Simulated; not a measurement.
# CH8ClNSi: the cost of one run

Computed with an electronic-structure code, Gaussian basis. Level: PBE0-D4, def2-SVP first, then def2-TZVP.

152 further runs of the same task are left out: 152 set aside as unsound or not needed.

## Step 1: The system as given

The guess: 12 atoms, charge 0, spin multiplicity 1.

Atoms are counted from 1 here; the program's logs count them from 0.

Bond lengths: Si1–N2 1.876 Å, Si1–H3 1.498 Å, Si1–H4 1.456 Å, Si1–Cl5 2.032 Å, N2–H6 1.219 Å, N2–H8 1.013 Å, N2–H9 1.015 Å, C7–H10 1.095 Å, C7–H11 1.092 Å, C7–H12 1.090 Å. Angles: N2–Si1–H3 94.8°, N2–Si1–H4 121.9°, N2–Si1–Cl5 109.6°, H3–Si1–H4 98.7°, H3–Si1–Cl5 97.1°, H4–Si1–Cl5 124.1°, Si1–N2–H6 77.8°, Si1–N2–H8 115.2°, Si1–N2–H9 116.3°, H6–N2–H8 118.5°, H6–N2–H9 119.4°, H8–N2–H9 107.5°, H10–C7–H11 108.5°, H10–C7–H12 103.3°, H11–C7–H12 105.1°.

Geometry (Å):

```xyz
12

Si    0.4525   -0.5113   -0.8512
N     1.0926    0.8015    0.3254
H     1.7186   -0.5928   -1.6475
H     0.3478   -1.9105   -0.4609
Cl   -0.6923    0.3587   -2.2875
H    -0.0196    0.5774    0.7711
C    -1.2383   -0.1970    0.6948
H     1.8975    0.5307    0.8776
H     1.2921    1.7097   -0.0806
H    -1.7832    0.7396    0.8505
H    -1.1171   -0.6915    1.6605
H    -1.9507   -0.8146    0.1478
```

Distances that are to change: Si1–C7 2.31 Å, N2–H6 1.22 Å, Si1–N2 1.88 Å, H6–C7 1.45 Å.

## Step 2: Constrained relaxation of the guess

hold/in.yaml

```yaml
crystal:
  periodic: [false, false, false]
  atoms:
    - {symbol: Si, position_ang: [0.452500, -0.511300, -0.851200]}
    - {symbol: N, position_ang: [1.092600, 0.801500, 0.325400]}
    - {symbol: H, position_ang: [1.718600, -0.592800, -1.647500]}
    - {symbol: H, position_ang: [0.347800, -1.910500, -0.460900]}
    - {symbol: Cl, position_ang: [-0.692300, 0.358700, -2.287500]}
    - {symbol: H, position_ang: [-0.019600, 0.577400, 0.771100]}
    - {symbol: C, position_ang: [-1.238300, -0.197000, 0.694800]}
    - {symbol: H, position_ang: [1.897500, 0.530700, 0.877600]}
    - {symbol: H, position_ang: [1.292100, 1.709700, -0.080600]}
    - {symbol: H, position_ang: [-1.783200, 0.739600, 0.850500]}
    - {symbol: H, position_ang: [-1.117100, -0.691500, 1.660500]}
    - {symbol: H, position_ang: [-1.950700, -0.814600, 0.147800]}
basis:
  gaussian: {orbitals: def2-SVP}
hamiltonian: {xc: pbe0, dispersion: d4}
relax: {f_tol: 0.04, max_steps: 150, escape_saddle: false, constraints: [{distance: [0, 6]}, {distance: [1, 5]}, {distance: [0, 1]}, {distance: [5, 6]}]}
```

Started as:

```sh
dft run in.yaml --threads 4 --pin off --events-out ev --progress --plain --max-ram 9574MiB
```

**Question.** How long does this run take on 4 threads of Arm Neoverse V2, shared host?

About 9 s.
